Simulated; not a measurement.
What does this script print? It uses the program's Python interface.

The script, `ip_ch6alnse.py`:
```python
import dft


def single_point(molecule, charge=0, unpaired=0):
    calc = (
        molecule.calculation()
        .basis(gaussian="def2-SVPD")
        .functional("hf")
    )
    if charge:
        calc = calc.charge(charge)
    if unpaired:
        calc = calc.spin("collinear", total=unpaired)
    return calc.run().report["free_energy_ev"]

geometry_ang = [
    ("C", (-1.3286, 0.6809, -0.4545)),
    ("Al", (0.2541, -0.3805, -0.1998)),
    ("N", (0.4497, -1.3744, 1.4002)),
    ("Se", (2.0281, -0.4298, -1.9006)),
    ("H", (-1.3223, 1.2233, -1.4705)),
    ("H", (-1.4429, 1.5039, 0.3357)),
    ("H", (-2.2461, 0.0747, -0.4273)),
    ("H", (-0.3008, -1.1413, 2.014)),
    ("H", (1.3302, -0.9719, 1.9347)),
    ("H", (2.6618, 0.7639, -1.2291)),
]
molecule = dft.Crystal.molecule()
for symbol, xyz in geometry_ang:
    molecule = molecule.atom(symbol, xyz)

parent = single_point(molecule, 0, 0)
cation = single_point(molecule, 1, 1)
print(f"E(N)   = {parent:.5f} eV")
print(f"E(N-1) = {cation:.5f} eV  (1 unpaired)")
print(f"vertical ionisation energy {cation - parent:.3f} eV")
anion = single_point(molecule, -1, 1)
print(f"E(N+1) = {anion:.5f} eV  (1 unpaired)")
print(f"vertical electron affinity {parent - anion:.3f} eV" + ("" if anion < parent else " (unbound in this basis)"))
print(f"fundamental gap IP - EA = {cation + anion - 2 * parent:.3f} eV")
```

```console
$ python ip_ch6alnse.py
E(N)   = -74483.02078 eV
E(N-1) = -74475.02049 eV  (1 unpaired)
vertical ionisation energy 8.000 eV
E(N+1) = -74482.07408 eV  (1 unpaired)
vertical electron affinity -0.947 eV (unbound in this basis)
fundamental gap IP - EA = 8.947 eV
```

At this unrelaxed geometry removing an electron costs 8.00 eV and an added one is unbound in this basis (by 0.95 eV).

Notes:
- Total energies depend on the basis set; only differences at equal settings carry meaning.
- The geometry is a force-field or estimated start, not a minimum of this method, and the basis set is short of its limit. All parts are taken at fixed geometry, without zero-point energy. At an unrelaxed start these energies can be a whole eV from those at the minimum, and a small affinity can change sign.
- Hartree-Fock leaves correlation out, so bond, atomisation and ionisation energies come out well too low.
- A negative electron affinity means that the anion is unbound here; its size hangs on the basis and tends to about zero as the basis grows, and so does its part in any gap built on it.
- Finished in 50 s on 1 thread of Arm Neoverse V2 (shared host), peak memory 0.61 GiB.

(Lines on the test bed's own set-up are left out of the output.)
